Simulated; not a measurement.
# B71N72 defect cell: relaxing the atoms and single point

The task, for B71N72 defect cell: 5 runs in a chain (relaxing the atoms and single point).

Program: an electronic-structure code. Level of theory: DFT PBE, scalar-relativistic, plane waves, PAW. These are calculated values, not measurements.

### 1 The structure to begin with

Symmetry: P-6m2, No. 187, hexagonal system. Conventional cell: a = 14.989 Å, b = 14.989 Å, c = 6.636 Å, α = 90.00°, β = 90.00°, γ = 120.00°. N (site symmetry mm2) has 2 B at 1.44 Å as nearest neighbours. B (site symmetry m) has 3 N at 1.44 Å as nearest neighbours. Around N (site symmetry mm2) lie 3 B at 1.44 Å. N (site symmetry -6m2) is surrounded by 3 B at 1.44 Å. Around B (site symmetry mm2) lie 3 N at 1.44 Å. N (site symmetry m) has 3 B at 1.44 Å as nearest neighbours. Only part of the 37 independent sites is listed.

The input asks for a charge of -1 e on the cell.

As a file:

```
N B
1.0
    14.98944    0.00000    0.00000
    -7.49472   12.98124    0.00000
     0.00000    0.00000    6.63570
N B
72 71
Direct
  0.11111 0.05556 0.25000
  0.11111 0.22222 0.25000
  0.94444 0.05556 0.25000
  0.27778 0.22222 0.25000
  0.94444 0.22222 0.25000
  0.94444 0.88889 0.25000
  0.05556 0.11111 0.75000
  0.11111 0.38889 0.25000
  0.11111 0.88889 0.25000
  0.27778 0.05556 0.25000
  0.27778 0.38889 0.25000
  0.77778 0.05556 0.25000
  0.77778 0.88889 0.25000
  0.05556 0.27778 0.75000
  0.05556 0.94444 0.75000
  0.22222 0.11111 0.75000
  0.22222 0.27778 0.75000
  0.88889 0.11111 0.75000
  0.88889 0.94444 0.75000
  0.44444 0.22222 0.25000
  0.44444 0.38889 0.25000
  0.77778 0.22222 0.25000
  0.77778 0.72222 0.25000
  0.94444 0.38889 0.25000
  0.94444 0.72222 0.25000
  0.22222 0.44444 0.75000
  0.22222 0.94444 0.75000
  0.38889 0.27778 0.75000
  0.72222 0.94444 0.75000
  0.88889 0.27778 0.75000
  0.88889 0.77778 0.75000
  0.27778 0.55556 0.25000
  0.27778 0.88889 0.25000
  0.61111 0.88889 0.25000
  0.05556 0.44444 0.75000
  0.05556 0.77778 0.75000
  0.38889 0.11111 0.75000
  0.38889 0.44444 0.75000
  0.72222 0.11111 0.75000
  0.72222 0.77778 0.75000
  0.11111 0.55556 0.25000
  0.11111 0.72222 0.25000
  0.44444 0.05556 0.25000
  0.44444 0.55556 0.25000
  0.61111 0.05556 0.25000
  0.61111 0.72222 0.25000
  0.61111 0.38889 0.25000
  0.77778 0.38889 0.25000
  0.77778 0.55556 0.25000
  0.22222 0.61111 0.75000
  0.22222 0.77778 0.75000
  0.38889 0.61111 0.75000
  0.38889 0.94444 0.75000
  0.55556 0.27778 0.75000
  0.55556 0.44444 0.75000
  0.55556 0.77778 0.75000
  0.55556 0.94444 0.75000
  0.72222 0.27778 0.75000
  0.72222 0.61111 0.75000
  0.88889 0.44444 0.75000
  0.88889 0.61111 0.75000
  0.61111 0.22222 0.25000
  0.61111 0.55556 0.25000
  0.94444 0.55556 0.25000
  0.27778 0.72222 0.25000
  0.44444 0.72222 0.25000
  0.44444 0.88889 0.25000
  0.05556 0.61111 0.75000
  0.55556 0.11111 0.75000
  0.55556 0.61111 0.75000
  0.38889 0.77778 0.75000
  0.72222 0.44444 0.75000
  0.05556 0.27778 0.25000
  0.05556 0.94444 0.25000
  0.22222 0.11111 0.25000
  0.22222 0.27778 0.25000
  0.88889 0.11111 0.25000
  0.88889 0.94444 0.25000
  0.11111 0.05556 0.75000
  0.11111 0.22222 0.75000
  0.94444 0.05556 0.75000
  0.22222 0.44444 0.25000
  0.22222 0.94444 0.25000
  0.38889 0.27778 0.25000
  0.72222 0.94444 0.25000
  0.88889 0.27778 0.25000
  0.88889 0.77778 0.25000
  0.27778 0.22222 0.75000
  0.94444 0.22222 0.75000
  0.94444 0.88889 0.75000
  0.05556 0.44444 0.25000
  0.05556 0.77778 0.25000
  0.38889 0.11111 0.25000
  0.38889 0.44444 0.25000
  0.72222 0.11111 0.25000
  0.72222 0.77778 0.25000
  0.11111 0.38889 0.75000
  0.11111 0.88889 0.75000
  0.27778 0.05556 0.75000
  0.27778 0.38889 0.75000
  0.77778 0.05556 0.75000
  0.77778 0.88889 0.75000
  0.44444 0.22222 0.75000
  0.44444 0.38889 0.75000
  0.77778 0.22222 0.75000
  0.77778 0.72222 0.75000
  0.94444 0.38889 0.75000
  0.94444 0.72222 0.75000
  0.22222 0.61111 0.25000
  0.22222 0.77778 0.25000
  0.38889 0.61111 0.25000
  0.38889 0.94444 0.25000
  0.55556 0.27778 0.25000
  0.55556 0.44444 0.25000
  0.55556 0.77778 0.25000
  0.55556 0.94444 0.25000
  0.72222 0.27778 0.25000
  0.72222 0.61111 0.25000
  0.88889 0.44444 0.25000
  0.88889 0.61111 0.25000
  0.27778 0.55556 0.75000
  0.27778 0.88889 0.75000
  0.61111 0.88889 0.75000
  0.11111 0.55556 0.75000
  0.11111 0.72222 0.75000
  0.44444 0.05556 0.75000
  0.44444 0.55556 0.75000
  0.61111 0.05556 0.75000
  0.61111 0.72222 0.75000
  0.05556 0.61111 0.25000
  0.55556 0.11111 0.25000
  0.55556 0.61111 0.25000
  0.61111 0.38889 0.75000
  0.77778 0.38889 0.75000
  0.77778 0.55556 0.75000
  0.61111 0.22222 0.75000
  0.61111 0.55556 0.75000
  0.94444 0.55556 0.75000
  0.38889 0.77778 0.25000
  0.72222 0.44444 0.25000
  0.27778 0.72222 0.75000
  0.44444 0.72222 0.75000
  0.44444 0.88889 0.75000
```

### 2 Relaxing the atoms: B71N72 defect cell, moments +++, charge -1

Contents of input.yaml:

```yaml
crystal:
  lattice:
    - [14.98944, 0.0, 0.0]
    - [-7.49472, 12.98123583, 0.0]
    - [0.0, 0.0, 6.6357]
  atoms:
    - { symbol: "N", position: [0.11111111, 0.05555556, 0.25], spin: 0.666667 }
    - { symbol: "N", position: [0.11111111, 0.22222222, 0.25], spin: 0.666667 }
    - { symbol: "N", position: [0.94444444, 0.05555556, 0.25], spin: 0.666666 }
    - { symbol: B, position: [0.05555556, 0.27777778, 0.25] }
    - { symbol: B, position: [0.05555556, 0.94444444, 0.25] }
    - { symbol: B, position: [0.22222222, 0.11111111, 0.25] }
    - { symbol: B, position: [0.22222222, 0.27777778, 0.25] }
    - { symbol: B, position: [0.88888889, 0.11111111, 0.25] }
    - { symbol: B, position: [0.88888889, 0.94444444, 0.25] }
    - { symbol: "N", position: [0.27777778, 0.22222222, 0.25] }
    - { symbol: "N", position: [0.94444444, 0.22222222, 0.25] }
    - { symbol: "N", position: [0.94444444, 0.88888889, 0.25] }
    - { symbol: "N", position: [0.05555556, 0.11111111, 0.75] }
    - { symbol: B, position: [0.11111111, 0.05555556, 0.75] }
    - { symbol: B, position: [0.11111111, 0.22222222, 0.75] }
    - { symbol: B, position: [0.94444444, 0.05555556, 0.75] }
    - { symbol: "N", position: [0.11111111, 0.38888889, 0.25] }
    - { symbol: "N", position: [0.11111111, 0.88888889, 0.25] }
    - { symbol: "N", position: [0.27777778, 0.05555556, 0.25] }
    - { symbol: "N", position: [0.27777778, 0.38888889, 0.25] }
    - { symbol: "N", position: [0.77777778, 0.05555556, 0.25] }
    - { symbol: "N", position: [0.77777778, 0.88888889, 0.25] }
    - { symbol: "N", position: [0.05555556, 0.27777778, 0.75] }
    - { symbol: "N", position: [0.05555556, 0.94444444, 0.75] }
    - { symbol: "N", position: [0.22222222, 0.11111111, 0.75] }
    - { symbol: "N", position: [0.22222222, 0.27777778, 0.75] }
    - { symbol: "N", position: [0.88888889, 0.11111111, 0.75] }
    - { symbol: "N", position: [0.88888889, 0.94444444, 0.75] }
    - { symbol: B, position: [0.22222222, 0.44444444, 0.25] }
    - { symbol: B, position: [0.22222222, 0.94444444, 0.25] }
    - { symbol: B, position: [0.38888889, 0.27777778, 0.25] }
    - { symbol: B, position: [0.72222222, 0.94444444, 0.25] }
    - { symbol: B, position: [0.88888889, 0.27777778, 0.25] }
    - { symbol: B, position: [0.88888889, 0.77777778, 0.25] }
    - { symbol: B, position: [0.27777778, 0.22222222, 0.75] }
    - { symbol: B, position: [0.94444444, 0.22222222, 0.75] }
    - { symbol: B, position: [0.94444444, 0.88888889, 0.75] }
    - { symbol: B, position: [0.05555556, 0.44444444, 0.25] }
    - { symbol: B, position: [0.05555556, 0.77777778, 0.25] }
    - { symbol: B, position: [0.38888889, 0.11111111, 0.25] }
    - { symbol: B, position: [0.38888889, 0.44444444, 0.25] }
    - { symbol: B, position: [0.72222222, 0.11111111, 0.25] }
    - { symbol: B, position: [0.72222222, 0.77777778, 0.25] }
    - { symbol: B, position: [0.11111111, 0.38888889, 0.75] }
    - { symbol: B, position: [0.11111111, 0.88888889, 0.75] }
    - { symbol: B, position: [0.27777778, 0.05555556, 0.75] }
    - { symbol: B, position: [0.27777778, 0.38888889, 0.75] }
    - { symbol: B, position: [0.77777778, 0.05555556, 0.75] }
    - { symbol: B, position: [0.77777778, 0.88888889, 0.75] }
    - { symbol: "N", position: [0.44444444, 0.22222222, 0.25] }
    - { symbol: "N", position: [0.44444444, 0.38888889, 0.25] }
    - { symbol: "N", position: [0.77777778, 0.22222222, 0.25] }
    - { symbol: "N", position: [0.77777778, 0.72222222, 0.25] }
    - { symbol: "N", position: [0.94444444, 0.38888889, 0.25] }
    - { symbol: "N", position: [0.94444444, 0.72222222, 0.25] }
    - { symbol: "N", position: [0.22222222, 0.44444444, 0.75] }
    - { symbol: "N", position: [0.22222222, 0.94444444, 0.75] }
    - { symbol: "N", position: [0.38888889, 0.27777778, 0.75] }
    - { symbol: "N", position: [0.72222222, 0.94444444, 0.75] }
    - { symbol: "N", position: [0.88888889, 0.27777778, 0.75] }
    - { symbol: "N", position: [0.88888889, 0.77777778, 0.75] }
    - { symbol: "N", position: [0.27777778, 0.55555556, 0.25] }
    - { symbol: "N", position: [0.27777778, 0.88888889, 0.25] }
    - { symbol: "N", position: [0.61111111, 0.88888889, 0.25] }
    - { symbol: "N", position: [0.05555556, 0.44444444, 0.75] }
    - { symbol: "N", position: [0.05555556, 0.77777778, 0.75] }
    - { symbol: "N", position: [0.38888889, 0.11111111, 0.75] }
    - { symbol: "N", position: [0.38888889, 0.44444444, 0.75] }
    - { symbol: "N", position: [0.72222222, 0.11111111, 0.75] }
    - { symbol: "N", position: [0.72222222, 0.77777778, 0.75] }
    - { symbol: B, position: [0.44444444, 0.22222222, 0.75] }
    - { symbol: B, position: [0.44444444, 0.38888889, 0.75] }
    - { symbol: B, position: [0.77777778, 0.22222222, 0.75] }
    - { symbol: B, position: [0.77777778, 0.72222222, 0.75] }
    - { symbol: B, position: [0.94444444, 0.38888889, 0.75] }
    - { symbol: B, position: [0.94444444, 0.72222222, 0.75] }
    - { symbol: "N", position: [0.11111111, 0.55555556, 0.25] }
    - { symbol: "N", position: [0.11111111, 0.72222222, 0.25] }
    - { symbol: "N", position: [0.44444444, 0.05555556, 0.25] }
    - { symbol: "N", position: [0.44444444, 0.55555556, 0.25] }
    - { symbol: "N", position: [0.61111111, 0.05555556, 0.25] }
    - { symbol: "N", position: [0.61111111, 0.72222222, 0.25] }
    - { symbol: B, position: [0.22222222, 0.61111111, 0.25] }
    - { symbol: B, position: [0.22222222, 0.77777778, 0.25] }
    - { symbol: B, position: [0.38888889, 0.61111111, 0.25] }
    - { symbol: B, position: [0.38888889, 0.94444444, 0.25] }
    - { symbol: B, position: [0.55555556, 0.27777778, 0.25] }
    - { symbol: B, position: [0.55555556, 0.44444444, 0.25] }
    - { symbol: B, position: [0.55555556, 0.77777778, 0.25] }
    - { symbol: B, position: [0.55555556, 0.94444444, 0.25] }
    - { symbol: B, position: [0.72222222, 0.27777778, 0.25] }
    - { symbol: B, position: [0.72222222, 0.61111111, 0.25] }
    - { symbol: B, position: [0.88888889, 0.44444444, 0.25] }
    - { symbol: B, position: [0.88888889, 0.61111111, 0.25] }
    - { symbol: B, position: [0.27777778, 0.55555556, 0.75] }
    - { symbol: B, position: [0.27777778, 0.88888889, 0.75] }
    - { symbol: B, position: [0.61111111, 0.88888889, 0.75] }
    - { symbol: B, position: [0.11111111, 0.55555556, 0.75] }
    - { symbol: B, position: [0.11111111, 0.72222222, 0.75] }
    - { symbol: B, position: [0.44444444, 0.05555556, 0.75] }
    - { symbol: B, position: [0.44444444, 0.55555556, 0.75] }
    - { symbol: B, position: [0.61111111, 0.05555556, 0.75] }
    - { symbol: B, position: [0.61111111, 0.72222222, 0.75] }
    - { symbol: "N", position: [0.61111111, 0.38888889, 0.25] }
    - { symbol: "N", position: [0.77777778, 0.38888889, 0.25] }
    - { symbol: "N", position: [0.77777778, 0.55555556, 0.25] }
    - { symbol: "N", position: [0.22222222, 0.61111111, 0.75] }
    - { symbol: "N", position: [0.22222222, 0.77777778, 0.75] }
    - { symbol: "N", position: [0.38888889, 0.61111111, 0.75] }
    - { symbol: "N", position: [0.38888889, 0.94444444, 0.75] }
    - { symbol: "N", position: [0.55555556, 0.27777778, 0.75] }
    - { symbol: "N", position: [0.55555556, 0.44444444, 0.75] }
    - { symbol: "N", position: [0.55555556, 0.77777778, 0.75] }
    - { symbol: "N", position: [0.55555556, 0.94444444, 0.75] }
    - { symbol: "N", position: [0.72222222, 0.27777778, 0.75] }
    - { symbol: "N", position: [0.72222222, 0.61111111, 0.75] }
    - { symbol: "N", position: [0.88888889, 0.44444444, 0.75] }
    - { symbol: "N", position: [0.88888889, 0.61111111, 0.75] }
    - { symbol: B, position: [0.05555556, 0.61111111, 0.25] }
    - { symbol: B, position: [0.55555556, 0.11111111, 0.25] }
    - { symbol: B, position: [0.55555556, 0.61111111, 0.25] }
    - { symbol: "N", position: [0.61111111, 0.22222222, 0.25] }
    - { symbol: "N", position: [0.61111111, 0.55555556, 0.25] }
    - { symbol: "N", position: [0.94444444, 0.55555556, 0.25] }
    - { symbol: B, position: [0.61111111, 0.38888889, 0.75] }
    - { symbol: B, position: [0.77777778, 0.38888889, 0.75] }
    - { symbol: B, position: [0.77777778, 0.55555556, 0.75] }
    - { symbol: "N", position: [0.27777778, 0.72222222, 0.25] }
    - { symbol: "N", position: [0.44444444, 0.72222222, 0.25] }
    - { symbol: "N", position: [0.44444444, 0.88888889, 0.25] }
    - { symbol: "N", position: [0.05555556, 0.61111111, 0.75] }
    - { symbol: "N", position: [0.55555556, 0.11111111, 0.75] }
    - { symbol: "N", position: [0.55555556, 0.61111111, 0.75] }
    - { symbol: B, position: [0.61111111, 0.22222222, 0.75] }
    - { symbol: B, position: [0.61111111, 0.55555556, 0.75] }
    - { symbol: B, position: [0.94444444, 0.55555556, 0.75] }
    - { symbol: B, position: [0.38888889, 0.77777778, 0.25] }
    - { symbol: B, position: [0.72222222, 0.44444444, 0.25] }
    - { symbol: B, position: [0.27777778, 0.72222222, 0.75] }
    - { symbol: B, position: [0.44444444, 0.72222222, 0.75] }
    - { symbol: B, position: [0.44444444, 0.88888889, 0.75] }
    - { symbol: "N", position: [0.38888889, 0.77777778, 0.75] }
    - { symbol: "N", position: [0.72222222, 0.44444444, 0.75] }
magnetization:
  spin_polarized: true
total_charge: -1
scf:
  occupations: { method: explicit, values: { up: [[1, 1, 1]], down: [[1, 0, 0]] } }
  n_extra_bands: 6
output:
  forces: true
  stress: false
  eigenvalues: true
  efg: { quadrupole_moments_barn: { "N": 0.02044 } }
kpoints:
  mp_grid: { grid: [1, 1, 1] }
hamiltonian:
  xc: pbe
relax:
  f_tol: 0.01
  max_steps: 60
```

The run is started by

```console
> dft run input.yaml --threads 8 --pin off --max-ram 18432MiB --backend cpu --events-out ev --progress --plain --runs-dir out
```

What it wrote, shortened:

```text
Warning: RAYON_NUM_THREADS=8 ignored (pool sized by the plan → 8); use --threads N
scf.n_extra_bands = 6 over 288 filled bands (N_el = 574.0): the run solves 294 bands
[...]
Pseudopotentials: kind: paw
Pseudopotential: N, paw, valence charge 5, recommended cutoff 420 eV (normal), N.paw
Pseudopotential: B, paw, valence charge 3, recommended cutoff 420 eV (normal), B.paw
Functional definition: PBE
[...]
Crystal: 143 atoms, lattice volume = 1291.184 Å³
Basis set: ecut = 420 eV, 25241 PW (Γ), exchange–correlation on 216×216×90 points (8 copies of the dense FFT grid, shifted against one another)
Bands: 294, of which v1, the nominal top of the filled ones, is band 287 counted from 1 (286 counted from 0)
Symmetry: 4 space group operations
[...]
    - { symbol: B, position: [0.6111387567356964, 0.5555307370159205, 0.7499999999999999] }
    - { symbol: B, position: [0.9443948352090903, 0.5555307509378786, 0.7499999999999999] }
    - { symbol: B, position: [0.38888707060687727, 0.7777768686367721, 0.24999999999999997] }
    - { symbol: B, position: [0.7222205292726094, 0.4444435979696381, 0.24999999999999997] }
    - { symbol: B, position: [0.27770491767443356, 0.7221857921705501, 0.7499999999999999] }
    - { symbol: B, position: [0.44448374553517445, 0.7221857947131252, 0.7499999999999999] }
    - { symbol: B, position: [0.44448374553517456, 0.888964617488716, 0.7499999999999999] }
    - { symbol: N, position: [0.38889079404224614, 0.7777787303544564, 0.7499999999999999] }
    - { symbol: N, position: [0.722224100507495, 0.44444538358708097, 0.7499999999999999] }
```

It took 45 s on 8 threads of Intel Xeon 6975P-C (Granite Rapids), shared host; peak memory 2.6 GiB.

The steps of the relaxation:

```csv
step,E - E(step 1) (eV/cell),largest force component (eV/Å)
1,0.0000,2.2415
2,-0.3122,1.2400
3,-0.4340,0.1025
4,-0.4344,0.0665
5,-0.4353,0.0038
6,-0.4353,0.0038
```

Step 1 is the start.

[end of part 1 of 4]
